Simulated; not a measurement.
# Na3SmP2: what a guessed cell relaxes into, part 2 of 4

Where does this trial cell of Na3SmP2 go when cell and atoms are let free?

DFT PBE, scalar-relativistic, plane waves, PAW; 4f electrons in the core of a trivalent norm-conserving potential. The steps go on from the part before.

### 3 Coarse relaxation

input.yaml reads:

```yaml
crystal:
  lattice:
    - [5.55761139, 0.0, 0.0]
    - [-2.7788057, 4.81303265, 0.0]
    - [0.0, 0.0, 4.94293699]
  atoms:
    - { symbol: Na, position: [0.5, 0.0, 0.0] }
    - { symbol: Na, position: [0.0, 0.5, 0.0] }
    - { symbol: Na, position: [0.5, 0.5, 0.0] }
    - { symbol: Sm, position: [0.0, 0.0, 0.0] }
    - { symbol: P, position: [0.33333333, 0.66666667, 0.5] }
    - { symbol: P, position: [0.66666667, 0.33333333, 0.5] }
basis:
  ecutwfc: 690
kpoints:
  mp_grid: { grid: [6, 6, 4] }
hamiltonian:
  xc: pbe
  pseudopotentials:
    kind: paw
    paw: { Sm: "pseudopotentials/pbe/nc/lanthanide_3plus/Sm.nc.paw" }
scf:
  occupations: { method: gaussian, width: 0.1 }
  lower_state_search: "off"
output:
  forces: true
  stress: true
  eigenvalues: true
relax:
  adjacent_minimum: "off"
  f_tol: 0.04
  max_steps: 70
  cell: { stress_tol: 0.4 }
```

Run with:

```bash
dft run input.yaml --threads 1 --pin off --max-ram 2560MiB --backend cpu --events-out ev --progress --plain --runs-dir out
```

The log of the run:

```text
Warning: RAYON_NUM_THREADS=1 ignored (pool sized by the plan → 1); use --threads N
Sm: read from a norm-conserving record beside PAW files; such a site has no one-centre terms, and under a hybrid no exact exchange with its core (scaled_semilocal), whatever hamiltonian.pseudopotentials.frozen_core_exchange says
Engine: dft, x86_64-unknown-linux-gnu
Pseudopotentials: kind: paw
Pseudopotential: Na, paw, valence charge 9, recommended cutoff 420 eV (normal), Na.paw
Pseudopotential: Sm, nc, valence charge 11, recommended cutoff 680.284656 eV (normal), <dir>
Pseudopotential: P, paw, valence charge 5, recommended cutoff 420 eV (normal), P.paw
Functional definition: PBE
  parameter kappa = 0.804
  parameter beta = 0.06672455060314922
  exchange = pbe_x(kappa = kappa, mu = beta*pi^2/3)
  correlation = pbe_c(beta = beta)
Crystal: 6 atoms, lattice volume = 132.218 Å³
Basis set: ecut = 690 eV, 5415 PW (Γ), exchange–correlation on 96×96×90 points (8 copies of the dense FFT grid, shifted against one another)
Bands: 30, of which v1, the nominal top of the filled ones, is band 24 counted from 1 (23 counted from 0)
Symmetry: 24 space group operations
Space group: P6/mmm (ITA 191), of the structure as read, at distance tolerance 5.1e-5 Å
k-points: 21 of 144
Non-local potential: Na, projectors of the file, l = 0: 3, l = 1: 2, l = 2: 1
Non-local potential: Sm, projectors of the file, l = 0: 2, l = 1: 2, l = 2: 2, l = 3: 1
Non-local potential: P, projectors of the file, l = 0: 2, l = 1: 2, l = 2: 2
PAW form: soft (Blöchl's): semilocal exchange-correlation on the pseudo side does not see the compensation charge
PAW one-centre angular grid: Na, 110 points (default); XC on 64 Gauss nodes
PAW one-centre angular grid: P, 110 points (default); XC on 64 Gauss nodes
Initial density: superposition of atomic densities (chi_scale 0.1, normalization cell, long waves kept (reshape's long-wave potential 0.00 eV rms))
Initial wavefunctions: pseudopotential atomic-orbital guess
Functional: x = pbe(κ = 0.804, μ = 0.2195149727645171), c = pbe(β = 0.06672455060314922)
SCF iter   1: F=—  HF=-7056.992898 eV  |F-HF|=—  |Δ(HF+E_count)|=         —  Δρ=5.56e-2  dr2=1.33e1  ethr=3.10e-3  ⟨swp⟩=6.9  Hψ=2729  notcnv=0
preconditioner: auto → Kerker (q_TF=auto, 2.304 Å⁻¹)  [metal: Δε(μ)=0.010 eV  Ē_g=4.604 eV  σ=0.100 eV  W_gap=0.05  n_scr=26 (ndim 8)  ℏωp=12.9 eV  f_vac=0.000  D(μ)=6.04/eV (n_scr^D=58)]
SCF iter   2: F=—  HF=-7055.381893 eV  |F-HF|=—  |Δ(HF+E_count)|=    1.61e0  Δρ=1.30e-2  dr2=6.28e-1  ethr=3.10e-3  ⟨swp⟩=3.1  Hψ=1151  notcnv=0  defer=18
SCF iter   3: F=—  HF=-7055.265165 eV  |F-HF|=—  |Δ(HF+E_count)|=   1.17e-1  Δρ=8.18e-3  dr2=3.13e-1  ethr=1.31e-3  ⟨swp⟩=2.0  Hψ=855  notcnv=0  defer=12
SCF iter   4: F=—  HF=-7055.161803 eV  |F-HF|=—  |Δ(HF+E_count)|=   1.03e-1  Δρ=2.60e-3  dr2=2.05e-2  ethr=6.53e-4  ⟨swp⟩=2.9  Hψ=969  notcnv=0  defer=12
SCF iter   5: F=—  HF=-7055.158882 eV  |F-HF|=—  |Δ(HF+E_count)|=   2.92e-3  Δρ=8.24e-4  dr2=2.58e-3  ethr=4.27e-5  ⟨swp⟩=2.1  Hψ=875  notcnv=0  defer=12
SCF iter   6: F=—  HF=-7055.158875 eV  |F-HF|=—  |Δ(HF+E_count)|=   7.23e-6  Δρ=3.07e-4  dr2=1.29e-4  ethr=5.38e-6  ⟨swp⟩=2.3  Hψ=1043  notcnv=0  defer=12
SCF iter   7: F=—  HF=-7055.158956 eV  |F-HF|=—  |Δ(HF+E_count)|=   8.09e-5  Δρ=1.13e-4  dr2=2.15e-5  ethr=2.68e-7  ⟨swp⟩=2.0  Hψ=1073  notcnv=0  defer=12
SCF iter   8: F=—  HF=-7055.159022 eV  |F-HF|=—  |Δ(HF+E_count)|=   6.68e-5  Δρ=4.07e-5  dr2=3.01e-6  ethr=4.48e-8  ⟨swp⟩=2.0  Hψ=1117  notcnv=0  defer=11
SCF iter   9: F=—  HF=-7055.159023 eV  |F-HF|=—  |Δ(HF+E_count)|=   4.09e-7  Δρ=8.32e-6  dr2=1.54e-7  ethr=6.27e-9  ⟨swp⟩=2.0  Hψ=995  notcnv=0  defer=11
SCF iter  10: F=-7055.159023 eV  HF=-7055.159023 eV  |F-HF|=1.59e-9  |Δ(HF+E_count)|=   4.18e-8  Δρ=1.70e-6  dr2=6.14e-9  ethr=2.08e-10  ⟨swp⟩=10.2  Hψ=3029  notcnv=0
SCF 1 converged in 10 iterations: F = -7055.159023 eV  dr2 = 6.14e-9
relax step   1: F+E_penalty+E_count = -7055.15902283 eV  Δ(F+E_penalty+E_count) = +0.000e0 eV  max|allowed force component| = 5.705e-17 eV/Å  Δτ_max = 0.0000 Å  P = +6.399 GPa  Ω = 132.218 Å³  (10 SCF iters, dr2 threshold 1.00e-7 eV, accepted)
Crystal: 6 atoms, lattice volume = 139.213 Å³
Basis set: ecut = 690 eV, 5721 PW (Γ), exchange–correlation on 96×96×90 points (8 copies of the dense FFT grid, shifted against one another)
Initial density: handed on by an earlier stage of this run
Initial wavefunctions: those handed on with the density
iter 1 solved again at ethr=2.64e-3 eV; its pass at ethr=3.10e-3 eV (dr2=1.27e0 eV) is discarded
SCF iter   1: F=—  HF=-7056.795122 eV  |F-HF|=—  |Δ(HF+E_count)|=         —  Δρ=1.46e-2  dr2=1.26e0  ethr=2.64e-3  ⟨swp⟩=1.0  Hψ=3888  notcnv=0
preconditioner: auto → Kerker (q_TF=auto, 2.285 Å⁻¹)  [metal: Δε(μ)=0.069 eV  Ē_g=4.947 eV  σ=0.100 eV  W_gap=0.37  n_scr=26 (ndim 8)  ℏωp=12.6 eV  f_vac=0.000  D(μ)=3.46/eV (n_scr^D=20)]
SCF iter   2: F=—  HF=-7056.638236 eV  |F-HF|=—  |Δ(HF+E_count)|=   1.57e-1  Δρ=3.52e-3  dr2=4.19e-2  ethr=2.63e-3  ⟨swp⟩=2.5  Hψ=765  notcnv=0
SCF iter   3: F=—  HF=-7056.631303 eV  |F-HF|=—  |Δ(HF+E_count)|=   6.93e-3  Δρ=1.94e-3  dr2=1.05e-2  ethr=8.72e-5  ⟨swp⟩=2.0  Hψ=984  notcnv=0  defer=1
SCF iter   4: F=—  HF=-7056.629103 eV  |F-HF|=—  |Δ(HF+E_count)|=   2.20e-3  Δρ=3.79e-4  dr2=3.62e-4  ethr=2.18e-5  ⟨swp⟩=2.0  Hψ=842  notcnv=0  defer=1
SCF iter   5: F=—  HF=-7056.629160 eV  |F-HF|=—  |Δ(HF+E_count)|=   5.65e-5  Δρ=1.49e-4  dr2=5.40e-5  ethr=7.55e-7  ⟨swp⟩=2.3  Hψ=1046  notcnv=0  defer=1
SCF iter   6: F=—  HF=-7056.629154 eV  |F-HF|=—  |Δ(HF+E_count)|=   5.19e-6  Δρ=6.22e-5  dr2=8.15e-6  ethr=1.12e-7  ⟨swp⟩=2.0  Hψ=1073  notcnv=0  defer=1
SCF iter   7: F=—  HF=-7056.629153 eV  |F-HF|=—  |Δ(HF+E_count)|=   1.06e-6  Δρ=1.82e-5  dr2=1.18e-6  ethr=1.70e-8  ⟨swp⟩=2.0  Hψ=1016  notcnv=0  defer=1
SCF iter   8: F=-7056.629153 eV  HF=-7056.629153 eV  |F-HF|=2.38e-9  |Δ(HF+E_count)|=   2.65e-8  Δρ=4.37e-6  dr2=5.00e-8  ethr=1.25e-9  ⟨swp⟩=8.5  Hψ=2834  notcnv=0
SCF 2 converged in 8 iterations: F = -7056.629153 eV  dr2 = 5.00e-8
relax step   2: F+E_penalty+E_count = -7056.62915333 eV  Δ(F+E_penalty+E_count) = -1.470e0 eV  max|allowed force component| = 8.943e-17 eV/Å  Δτ_max = 0.0000 Å  P = +3.086 GPa  Ω = 139.213 Å³  energy of the carried Pulay correction = -8.178e-5 eV  (8 SCF iters, dr2 threshold 6.00e-7 eV, accepted)
Crystal: 6 atoms, lattice volume = 140.184 Å³
Basis set: ecut = 690 eV, 5749 PW (Γ), exchange–correlation on 96×96×90 points (8 copies of the dense FFT grid, shifted against one another)
iter 1 solved again at ethr=9.68e-4 eV; its pass at ethr=3.10e-3 eV (dr2=4.65e-1 eV) is discarded
SCF iter   1: F=—  HF=-7057.489873 eV  |F-HF|=—  |Δ(HF+E_count)|=         —  Δρ=9.31e-3  dr2=4.65e-1  ethr=9.68e-4  ⟨swp⟩=1.0  Hψ=3445  notcnv=0
preconditioner: auto → Kerker (q_TF=auto, 2.282 Å⁻¹)  [metal: Δε(μ)=0.068 eV  Ē_g=4.820 eV  σ=0.100 eV  W_gap=0.36  n_scr=26 (ndim 8)  ℏωp=12.5 eV  f_vac=0.000  D(μ)=3.33/eV (n_scr^D=20)]
SCF iter   2: F=—  HF=-7057.430829 eV  |F-HF|=—  |Δ(HF+E_count)|=   5.90e-2  Δρ=2.98e-3  dr2=2.19e-2  ethr=9.68e-4  ⟨swp⟩=2.8  Hψ=786  notcnv=0
SCF iter   3: F=—  HF=-7057.426917 eV  |F-HF|=—  |Δ(HF+E_count)|=   3.91e-3  Δρ=1.53e-3  dr2=6.08e-3  ethr=4.55e-5  ⟨swp⟩=1.8  Hψ=937  notcnv=0
SCF iter   4: F=—  HF=-7057.425842 eV  |F-HF|=—  |Δ(HF+E_count)|=   1.08e-3  Δρ=2.82e-4  dr2=1.81e-4  ethr=1.27e-5  ⟨swp⟩=1.9  Hψ=767  notcnv=0
SCF iter   5: F=—  HF=-7057.425976 eV  |F-HF|=—  |Δ(HF+E_count)|=   1.34e-4  Δρ=8.19e-5  dr2=1.56e-5  ethr=3.78e-7  ⟨swp⟩=2.2  Hψ=947  notcnv=0
SCF iter   6: F=—  HF=-7057.425978 eV  |F-HF|=—  |Δ(HF+E_count)|=   2.43e-6  Δρ=3.34e-5  dr2=1.90e-6  ethr=3.24e-8  ⟨swp⟩=2.1  Hψ=1070  notcnv=0
SCF iter   7: F=-7057.425978 eV  HF=-7057.425978 eV  |F-HF|=1.01e-7  |Δ(HF+E_count)|=   7.09e-8  Δρ=1.04e-5  dr2=2.77e-7  ethr=1.25e-9  ⟨swp⟩=7.9  Hψ=2935  notcnv=0
SCF 3 converged in 7 iterations: F = -7057.425978 eV  dr2 = 2.77e-7
relax step   3: F+E_penalty+E_count = -7057.42597819 eV  Δ(F+E_penalty+E_count) = -7.968e-1 eV  max|allowed force component| = 1.264e-16 eV/Å  Δτ_max = 0.0000 Å  P = +2.382 GPa  Ω = 140.184 Å³  energy of the carried Pulay correction = -9.338e-5 eV  (7 SCF iters, dr2 threshold 6.00e-7 eV, accepted)
[... from here on, the SCF cycles and remarks between the steps are left out ...]
relax step   4: F+E_penalty+E_count = -7057.99201134 eV  Δ(F+E_penalty+E_count) = -5.660e-1 eV  max|allowed force component| = 3.701e-17 eV/Å  Δτ_max = 0.0000 Å  P = +2.047 GPa  Ω = 141.595 Å³  energy of the carried Pulay correction = -1.098e-4 eV  (8 SCF iters, dr2 threshold 6.00e-7 eV, accepted)
relax step   5: F+E_penalty+E_count = -7058.33444392 eV  Δ(F+E_penalty+E_count) = -3.424e-1 eV  max|allowed force component| = 1.573e-16 eV/Å  Δτ_max = 0.0000 Å  P = +1.645 GPa  Ω = 145.535 Å³  energy of the carried Pulay correction = -1.537e-4 eV  (7 SCF iters, dr2 threshold 6.00e-7 eV, accepted)
relax step   6: F+E_penalty+E_count = -7058.50662848 eV  Δ(F+E_penalty+E_count) = -1.722e-1 eV  max|allowed force component| = 1.110e-16 eV/Å  Δτ_max = 0.0000 Å  P = +0.229 GPa  Ω = 153.640 Å³  energy of the carried Pulay correction = -2.392e-4 eV  (7 SCF iters, dr2 threshold 6.00e-7 eV, accepted)
relax step   7: F+E_penalty+E_count = -7058.73473937 eV  Δ(F+E_penalty+E_count) = -2.281e-1 eV  max|allowed force component| = 6.785e-17 eV/Å  Δτ_max = 0.0000 Å  P = +0.071 GPa  Ω = 155.543 Å³  energy of the carried Pulay correction = -2.593e-4 eV  (8 SCF iters, dr2 threshold 6.00e-7 eV, accepted)
relax step   8: F+E_penalty+E_count = -7058.76844975 eV  Δ(F+E_penalty+E_count) = -3.371e-2 eV  max|allowed force component| = 1.110e-16 eV/Å  Δτ_max = 0.0000 Å  P = +0.918 GPa  Ω = 153.143 Å³  energy of the carried Pulay correction = -2.357e-4 eV  (7 SCF iters, dr2 threshold 6.00e-7 eV, accepted)
relax step   9: F+E_penalty+E_count = -7058.79136834 eV  Δ(F+E_penalty+E_count) = -2.292e-2 eV  max|allowed force component| = 2.776e-17 eV/Å  Δτ_max = 0.0000 Å  P = -0.345 GPa  Ω = 158.354 Å³  energy of the carried Pulay correction = -2.878e-4 eV  (6 SCF iters, dr2 threshold 6.00e-7 eV, accepted)
relax step  10: F+E_penalty+E_count = -7058.79354085 eV  Δ(F+E_penalty+E_count) = -2.173e-3 eV  max|allowed force component| = 5.243e-17 eV/Å  Δτ_max = 0.0000 Å  P = +0.067 GPa  Ω = 156.396 Å³  energy of the carried Pulay correction = -2.684e-4 eV  (5 SCF iters, dr2 threshold 6.00e-7 eV, accepted)
relax step  11: F+E_penalty+E_count = -7058.92456893 eV  Δ(F+E_penalty+E_count) = -1.310e-1 eV  max|allowed force component| = 5.243e-17 eV/Å  Δτ_max = 0.0000 Å  P = +0.857 GPa  Ω = 156.396 Å³  stress off target by 1.24e0 GPa  SCF on the basis re-selected at this cell (its energy is not comparable with the rows above)  (7 SCF iters)
relax step  12: F+E_penalty+E_count = -7058.95101706 eV  Δ(F+E_penalty+E_count) = -2.645e-2 eV  max|allowed force component| = 1.234e-16 eV/Å  Δτ_max = 0.0000 Å  P = +0.205 GPa  Ω = 160.958 Å³  energy of the carried Pulay correction = -5.470e-5 eV  (6 SCF iters, dr2 threshold 6.00e-7 eV, accepted)
Basis set: ecut = 690 eV, 6651 PW (Γ), exchange–correlation on 128×128×60 points (8 copies of the dense FFT grid, shifted against one another)
iter 1 solved again at ethr=1.13e-7 eV; its pass at ethr=3.10e-3 eV (dr2=5.45e-5 eV) is discarded
SCF iter   1: F=—  HF=-7058.950979 eV  |F-HF|=—  |Δ(HF+E_count)|=         —  Δρ=2.60e-5  dr2=6.55e-8  ethr=1.13e-7  ⟨swp⟩=4.1  Hψ=5011  notcnv=0
preconditioner: auto → Kerker (q_TF=auto, 2.230 Å⁻¹)  [metal: Δε(μ)=0.052 eV  Ē_g=4.321 eV  σ=0.100 eV  W_gap=0.29  n_scr=32 (ndim 8)  ℏωp=11.7 eV  f_vac=0.000  D(μ)=3.51/eV (n_scr^D=14)]
SCF iter   2: F=—  HF=-7058.951078 eV  |F-HF|=—  |Δ(HF+E_count)|=   9.93e-5  Δρ=1.32e-5  dr2=2.82e-8  ethr=1.36e-10  ⟨swp⟩=3.3  Hψ=1442  notcnv=0
SCF iter   3: F=—  HF=-7058.951083 eV  |F-HF|=—  |Δ(HF+E_count)|=   5.11e-6  Δρ=1.41e-6  dr2=4.79e-9  ethr=5.87e-11  ⟨swp⟩=2.0  Hψ=1045  notcnv=0
iter 4 did not close the SCF: its close was put off for the readings that it lacked (scf_convergence_deferred on its scf_iter line)
SCF iter   4: F=-7058.951083 eV  HF=-7058.951083 eV  |F-HF|=2.44e-8  |Δ(HF+E_count)|=   2.08e-8  Δρ=1.02e-6  dr2=9.16e-10  ethr=9.97e-12  ⟨swp⟩=2.4  Hψ=1166  notcnv=0
iter 5 did not close the SCF: its close was put off for the readings that it lacked (scf_convergence_deferred on its scf_iter line)
SCF iter   5: F=-7058.951083 eV  HF=-7058.951083 eV  |F-HF|=6.38e-10  |Δ(HF+E_count)|=   2.39e-8  Δρ=2.48e-7  dr2=5.15e-11  ethr=1.91e-12  ⟨swp⟩=2.0  Hψ=794  notcnv=0
SCF iter   6: F=-7058.951083 eV  HF=-7058.951083 eV  |F-HF|=2.73e-12  |Δ(HF+E_count)|=  6.42e-10  Δρ=6.10e-8  dr2=8.09e-12  ethr=1.00e-12  ⟨swp⟩=4.2  Hψ=2221  notcnv=0
SCF 13 converged in 6 iterations: F = -7058.951083 eV  dr2 = 8.09e-12
relax step  13: F+E_penalty+E_count = -7058.95108332 eV  Δ(F+E_penalty+E_count) = -6.626e-5 eV  max|allowed force component| = 1.234e-17 eV/Å  Δτ_max = 0.0000 Å  P = +0.206 GPa  Ω = 160.958 Å³  stress off target by 3.24e-1 GPa  SCF on the basis re-selected at this cell (its energy is not comparable with the rows above)  (6 SCF iters)
basis re-selected at this cell: Δ(F+E_penalty+E_count) = -6.626e-5 eV, ΔP = +0.000 GPa vs the last step (what re-selecting the basis moved, of the pressure what is left beyond the Pulay correction that the steps carried, after the strain that the cell walked since its last selection, with what the two solves' SCF thresholds leave and, on support functions, any second-order correction that the steps lacked; it is no measure of the basis error at this ecutwfc). The dense FFT grid was sized anew with the basis: this SCF ran on 64×64×30 points, the steps before it on 64×64×32, so part of this shift can come from that change (see relax.cell in the input reference). This SCF's stress stands 3.24e-1 GPa from its target on what of the cell is left free (relax.cell.stress_tol is 4.00e-1 GPa) and its largest allowed force component is 1.23e-17 eV/Å (relax.f_tol is 4.00e-2 eV/Å): within both
SCF converged after 6 iterations
Free energy (F): -7058.951083 eV
Harris-Foulkes:  -7058.951083 eV  (|F-HF|=2.73e-12)
Internal energy: -7058.933552 eV  (E = F + TS)
E sigma→0 (E₀):  -7058.942318 eV
Entropy (-TS):   -0.017531 eV (-2.922 meV/atom)
Fermi energy:    4.915691 eV
--- Per-component energies (eV) ---
  E_band       = -765.501408
  E_kinetic    = 754.218550
  E_local      = -4863.507755  (includes V_loc(G=0)·N_el)
  E_nonlocal   = 447.545657
  E_hartree    = 1741.130570
  E_xc         = -506.873339
  E_vxc        = -452.393701  (∫ρ·V_xc dr)
  E_paw        = -1927.873139  (= ΣΔE_a)
  E_vpaw       = -133.625284  (= ΣTr[D̂ρ^β])
  E_aug_tail   = 0.000006  (compensation charges beyond the density's cutoff)
  E_ewald      = -2703.574101
  E_smearing   = -0.017531  (= −TS)
  E_closure    = 0.000000  (closes the sum)
  Σ components = -7058.951083   (vs F -7058.951083, Δ=0.00e0)
--- Forces (eV/Å), atoms counted from 1 ---
  atom   1  Na     0.00000000    -0.00000000     0.00000000
  atom   2  Na     0.00000000     0.00000000     0.00000000
  atom   3  Na     0.00000000     0.00000000     0.00000000
  atom   4  Sm     0.00000000    -0.00000000     0.00000000
  atom   5  P     -0.00000000     0.00000000    -0.00000000
  atom   6  P     -0.00000000     0.00000000     0.00000000
  max |Σ_I F_I| component: 3.70e-17 eV/Å
--- Stress (GPa, compression-positive) ---
        0.324146       0.000000      -0.000000
        0.000000       0.324146      -0.000000
       -0.000000      -0.000000      -0.030880
  P = ⅓ Tr σ = 0.2058 GPa (2.058 kbar)
--- Band table (eV; the first three rows and the last of 21) ---
  k-point 0: bands = ["-46.4299", "-46.4283", "-46.4283", "-38.1785", "-18.4344", "-18.4344", "-18.4148", "-18.3692", "-18.3271", "-18.3220", "-18.3220", "-18.3219", "-18.3219", "-17.5642", "-17.5642", "-16.9843", "-4.7058", "-4.1199", "2.3700", "2.3700", "2.6410", "3.4990", "3.4990", "4.5283", "5.8728", "5.8728", "6.2038", "6.2717", "7.5443", "7.5443"]
  k-point 1: bands = ["-46.4289", "-46.4274", "-46.4274", "-38.1558", "-18.4314", "-18.4314", "-18.4128", "-18.3621", "-18.3531", "-18.3448", "-18.3448", "-18.3187", "-18.3187", "-17.5319", "-17.5319", "-17.2980", "-4.2403", "-3.7832", "2.9327", "2.9327", "3.3140", "3.7257", "3.7257", "4.1340", "4.3458", "5.6610", "5.8548", "5.8548", "5.9261", "5.9261"]
  k-point 2: bands = ["-46.4280", "-46.4265", "-46.4265", "-38.1330", "-18.4285", "-18.4285", "-18.4108", "-18.3790", "-18.3676", "-18.3676", "-18.3551", "-18.3155", "-18.3155", "-17.5928", "-17.4992", "-17.4992", "-3.6196", "-3.3588", "1.7292", "2.6163", "3.7688", "3.7688", "3.8086", "3.8086", "5.4423", "5.4423", "5.6499", "5.6499", "5.9101", "6.9133"]
  k-point 20: bands = ["-46.4272", "-46.4272", "-46.4265", "-38.1330", "-18.4241", "-18.4187", "-18.4187", "-18.3732", "-18.3732", "-18.3676", "-18.3355", "-18.3355", "-18.3163", "-17.5930", "-17.5025", "-17.5025", "-3.4949", "-3.4949", "2.1855", "2.1855", "3.4308", "3.6775", "3.6775", "5.0158", "5.1023", "5.1270", "5.1270", "5.9528", "5.9528", "7.5069"]
--- Relaxed structure (11 steps of the walk, 11 accepted, 2 SCFs on fresh bases) ---
  F+E_penalty+E_count = -7058.95108332 eV   max|allowed force component| = 1.234e-17 eV/Å   (the final SCF, on the basis selected at the relaxed cell)
  cell:  # Å, volume = 160.9575 Å³
    - [7.30468065345602, 3.794219221339609e-9, 0.0]
    - [-3.6523403300139, 6.326039010528517, 0.0]
    - [0.0, 0.0, 3.4831986063551943]
  atoms:
    - { symbol: Na, position: [0.4999999999999999, 5.169878828456423e-26, 0.0] }
    - { symbol: Na, position: [0.0, 0.49999999999999994, 0.0] }
    - { symbol: Na, position: [0.49999999999999994, 0.4999999999999999, 0.0] }
    - { symbol: Sm, position: [7.542764867266286e-36, -1.1462600036215086e-34, 0.0] }
    - { symbol: P, position: [0.33333333333333326, 0.6666666666666665, 0.49999999999999994] }
    - { symbol: P, position: [0.6666666666666665, 0.33333333333333326, 0.49999999999999994] }
```

Run time: 5.4 min. Hardware: 1 thread of Intel Xeon at 2.50GHz (Skylake/Cascade Lake), shared host; peak memory 0.56 GiB.

The steps of the relaxation:

```csv
step,E - E(step 1) (eV/cell),largest force component (eV/Å),pressure (GPa),volume (Å³)
1,0.0000,0.0000,6.40,132.22
2,-1.4701,0.0000,3.09,139.21
3,-2.2670,0.0000,2.38,140.18
4,-2.8330,0.0000,2.05,141.59
5,-3.1754,0.0000,1.64,145.54
6,-3.3476,0.0000,0.23,153.64
7,-3.5757,0.0000,0.07,155.54
8,-3.6094,0.0000,0.92,153.14
9,-3.6323,0.0000,-0.34,158.35
10,-3.6345,0.0000,0.07,156.40
11,-3.7655,0.0000,0.86,156.40
12,-3.7920,0.0000,0.21,160.96
13,-3.7921,0.0000,0.21,160.96
```

Step 1 is the start. Steps 11, 13 each repeat the geometry before them on a plane-wave basis chosen anew, so the energy can jump there without any move.

|  | before | after | change |
| --- | --- | --- | --- |
| a (Å) | 5.558 | 7.305 | +31.4 % |
| b (Å) | 5.558 | 7.305 | +31.4 % |
| c (Å) | 4.943 | 3.483 | -29.5 % |
| volume (Å³/atom) | 22.04 | 26.83 | +21.7 % |
| shortest distance (Å) | 2.779 | 2.735 | -1.6 % |
| space group (0.01 Å) | P6/mmm | P6/mmm | same |

The run keeps the 24 symmetry operations of the start, so it could not have lowered the symmetry.

(Continued in part 3 of 4.)
